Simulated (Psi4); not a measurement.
**UB3LYP/6-31G(d) (Cartesian functions) run of CH2F3Si (SMILES [CH2][Si](F)(F)F)**

Aim: the energy change on altering one bond length of CH2F3Si at UB3LYP/6-31G* (Cartesian functions), from 2 runs. 

Program for the calculation: Psi4 1.11.

### 1 The molecule

The species is CH2F3Si (7 atoms), meant as a doublet with charge 0. SMILES: `[CH2][Si](F)(F)F`. The shape is that of a PBE0-D4/def2-TZVP optimisation.

Bond lengths: C1–Si2 1.812 Å, Si2–F3 1.577 Å, Si2–F4 1.578 Å, Si2–F5 1.577 Å, C1–H6 1.084 Å, C1–H7 1.084 Å. Angles: C1–Si2–F3 111.1°, C1–Si2–F4 112.7°, C1–Si2–F5 111.2°, F3–Si2–F4 106.8°, F3–Si2–F5 108.2°, F4–Si2–F5 106.7°, Si2–C1–H6 122.2°, Si2–C1–H7 122.2°, H6–C1–H7 115.6°.

### 2 Energy and forces at UB3LYP/6-31G(d) (Cartesian functions)

input.in

```
memory 2.2 GB

molecule {
  0 2
  C
  Si 1 r2
  F 2 r3 1 a3
  F 2 r4 3 a4 1 d4
  F 2 r5 3 a5 4 d5
  H 1 r6 2 a6 3 d6
  H 1 r7 6 a7 2 d7

  r2 = 1.811516
  r3 = 1.576555
  a3 = 111.05376
  r4 = 1.577975
  a4 = 106.80421
  d4 = 123.20232
  r5 = 1.576655
  a5 = 108.20302
  d5 = 114.51359
  r6 = 1.084033
  a6 = 122.16648
  d6 = 27.94633
  r7 = 1.084079
  a7 = 115.63589
  d7 = -178.96505
  symmetry c1
  no_reorient
  no_com
}

set {
  basis                6-31G*
  reference            uks
  puream               false
  e_convergence        1e-09
  d_convergence        1e-08
  scf_type             pk
  dft_radial_points    99
  dft_spherical_points 590
  maxiter              100
}

result, w = gradient("b3lyp", return_wfn=True)
oeprop(w, "LOWDIN_CHARGES", "MAYER_INDICES", "DIPOLE")
```

The run is started by

```
psi4 -i input.in -o input.out -n 1
```

input.out:

```text
[...]
  Running in c1 symmetry.
[...]
  Nuclear repulsion =  252.903408551462377
[...]
  Multiplicity = 2
[...]
  Nalpha       = 25
  Nbeta        = 24
[...]
    Number of basis functions: 83
[...]
   @UKS iter   1:  -628.28679644293129   -5.17981e-01   8.31413e-03 ADIIS/DIIS
[...]
   @UKS iter  13:  -628.46551242747614   -9.09495e-13   1.83348e-09 DIIS
[...]
   @S^2 Observed:                7.530630485E-01
[...]
    Orbital Energies [Eh]
    ---------------------
    Alpha Occupied:
       1A    -66.237925     2A    -24.707935     3A    -24.707854
       4A    -24.706974     5A    -10.226925     6A     -5.375629
       7A     -3.736331     8A     -3.736129     9A     -3.732730
      10A     -1.221505    11A     -1.193764    12A     -1.192480
      13A     -0.722552    14A     -0.576058    15A     -0.510008
      16A     -0.507671    17A     -0.487315    18A     -0.459547
      19A     -0.453372    20A     -0.452308    21A     -0.430458
      22A     -0.423643    23A     -0.412591    24A     -0.391993
      25A     -0.276140
    Alpha Virtual:
[...]
  @UKS Final Energy:  -628.46551242747614
   => Energetics <=
    Nuclear Repulsion Energy =            252.9034085514623769
    One-Electron Energy =               -1375.4500330133755597
    Two-Electron Energy =                 541.4482163267749684
    DFT Exchange-Correlation Energy =     -47.3671042923379630
    Empirical Dispersion Energy =           0.0000000000000000
    VV10 Nonlocal Energy =                  0.0000000000000000
    Total Energy =                       -628.4655124274761420
[...]
  -Total Gradient:
     Atom            X                  Y                   Z
    ------   -----------------  -----------------  -----------------
       1       -0.000744392694     0.000412229127     0.003313418942
       2        0.000386782246    -0.000225588070     0.007584169245
       3       -0.000077590735     0.013456750080    -0.004398355450
       4        0.011670373156    -0.006637584862    -0.005174460604
       5       -0.011636330577    -0.006748066893    -0.004464359241
       6        0.000813578107     0.001106502907     0.001584734589
       7       -0.000435620649    -0.001285688384     0.001570425454
[...]
 Multipole Moments:
 ------------------------------------------------------------------------------------
     Multipole            Electronic (a.u.)      Nuclear  (a.u.)        Total (a.u.)
 ------------------------------------------------------------------------------------
 L = 1.  Multiply by 2.5417464519 to convert [e a0] to [Debye]
 Dipole X            :          0.0073880           -0.0166382           -0.0092502
 Dipole Y            :         -0.0037267            0.0085822            0.0048555
 Dipole Z            :          5.1484336           -6.0621498           -0.9137162
 Magnitude           :                                                    0.9137759
[...]
```

Run time: 20 s. Hardware: 1 thread of Intel Xeon 6975P-C (Granite Rapids), shared host; peak memory 1.1 GiB.

### 3 The distorted shape, same level

ch2f3si.xyz

```xyz
7
CH2F3Si
C     -0.785219     0.344281     0.457323
Si     0.349481    -0.318319    -0.789677
F     -0.084019     0.121081    -2.240377
F      0.401981    -1.895419    -0.787277
F      1.823481     0.183881    -0.542777
H     -1.824519     0.558781     0.236023
H     -0.380400     0.593100     1.784100
```

calc.py

```python
import psi4

psi4.set_memory(2200000000)
psi4.set_num_threads(1)
psi4.set_output_file('ch2f3si.out', False)

with open('ch2f3si.xyz') as f:
    atoms = ''.join(f.readlines()[2:])
mol = psi4.geometry('0 2\n' + atoms + 'symmetry c1')

psi4.set_options({
    'basis': '6-31G*',
    'reference': 'uks',
    'puream': False,
    'e_convergence': 1e-09,
    'd_convergence': 1e-08,
    'scf_type': 'pk',
    'dft_radial_points': 99,
    'dft_spherical_points': 590,
    'maxiter': 100,
})

energy_value = psi4.gradient("b3lyp", molecule=mol)
print('gradient / Eh bohr^-1')
print(energy_value.np.round(6))
```

The run is started by

```
python calc.py
```

ch2f3si.out, shortened:

```text
[...]
  Running in c1 symmetry.
[...]
  Nuclear repulsion =  251.663441561091958
[...]
  Multiplicity = 2
[...]
  Nalpha       = 25
  Nbeta        = 24
[...]
    Number of basis functions: 83
[...]
   @UKS iter   1:  -628.24168168753272   -5.70602e-01   8.28970e-03 DIIS/ADIIS
[...]
   @UKS iter  14:  -628.42693975564237   -9.09495e-13   2.36702e-09 DIIS
[...]
   @S^2 Observed:                7.551693518E-01
[...]
  @UKS Final Energy:  -628.42693975564237
   => Energetics <=
    Nuclear Repulsion Energy =            251.6634415610919575
    One-Electron Energy =               -1372.9599339984060862
    Two-Electron Energy =                 540.1621908504741896
    DFT Exchange-Correlation Energy =     -47.2926381688024904
    Empirical Dispersion Energy =           0.0000000000000000
    VV10 Nonlocal Energy =                  0.0000000000000000
    Total Energy =                       -628.4269397556423655
[...]
 Multipole Moments:
 ------------------------------------------------------------------------------------
     Multipole            Electronic (a.u.)      Nuclear  (a.u.)        Total (a.u.)
 ------------------------------------------------------------------------------------
 L = 1.  Multiply by 2.5417464519 to convert [e a0] to [Debye]
 Dipole X            :          3.1284544           -3.7135758           -0.5851214
 Dipole Y            :         -1.9392099            2.2543113            0.3151014
 Dipole Z            :         -3.8826716            4.4678337            0.5851622
 Magnitude           :                                                    0.8854777
[...]
  -Total Gradient:
     Atom            X                  Y                   Z
    ------   -----------------  -----------------  -----------------
       1       -0.023553159281    -0.017220174340    -0.083771676036
       2        0.000404124387    -0.001994376353    -0.008796593498
       3        0.005002694388    -0.004556291399     0.012113629935
       4        0.000264322020     0.013894860637    -0.000291265664
       5       -0.012387713106    -0.004702739854    -0.002175851243
       6        0.002369454915    -0.001997883808    -0.005799760317
       7        0.027884514475     0.016679259568     0.088658280190
[...]
```

Standard output:

```text
gradient / Eh bohr^-1
[[-0.023553 -0.01722  -0.083772]
 [ 0.000404 -0.001994 -0.008797]
 [ 0.005003 -0.004556  0.012114]
 [ 0.000264  0.013895 -0.000291]
 [-0.012388 -0.004703 -0.002176]
 [ 0.002369 -0.001998 -0.0058  ]
 [ 0.027885  0.016679  0.088658]]
```

Run time: 20 s. Hardware: 1 thread of Intel Xeon 6975P-C (Granite Rapids), shared host; peak memory 1 GiB.

### 4 Summary of results

Level: UB3LYP/6-31G* (Cartesian functions).

| quantity | value |
| --- | --- |
| first shape: total energy | -628.46551 Eh |
| first shape: dipole moment | 2.32 D |
| first shape: HOMO energy (highest over α and β) | -7.51 eV |
| first shape: LUMO energy (lowest over α and β) | -3.24 eV |
| first shape: ⟨S²⟩ | 0.753 |
| first shape: largest force on an atom | 0.740 eV/Å |
| distorted shape: total energy | -628.42694 Eh |
| distorted shape: dipole moment | 2.25 D |
| distorted shape: HOMO energy (highest over α and β) | -7.55 eV |
| distorted shape: LUMO energy (lowest over α and β) | -3.22 eV |
| distorted shape: ⟨S²⟩ | 0.755 |
| distorted shape: largest force on an atom | 4.856 eV/Å |
| energy change with the C1–H7 bond stretched from 1.084 to 1.409 Å | 1.050 eV |

With the C1–H7 bond stretched from 1.084 to 1.409 Å the energy rises by 1.05 eV (101 kJ/mol). The first shape isn't relaxed at this level, so the change isn't measured from a minimum. The largest force (first shape) is 0.74 eV/Å: the shape isn't a stationary point for this species at this level.
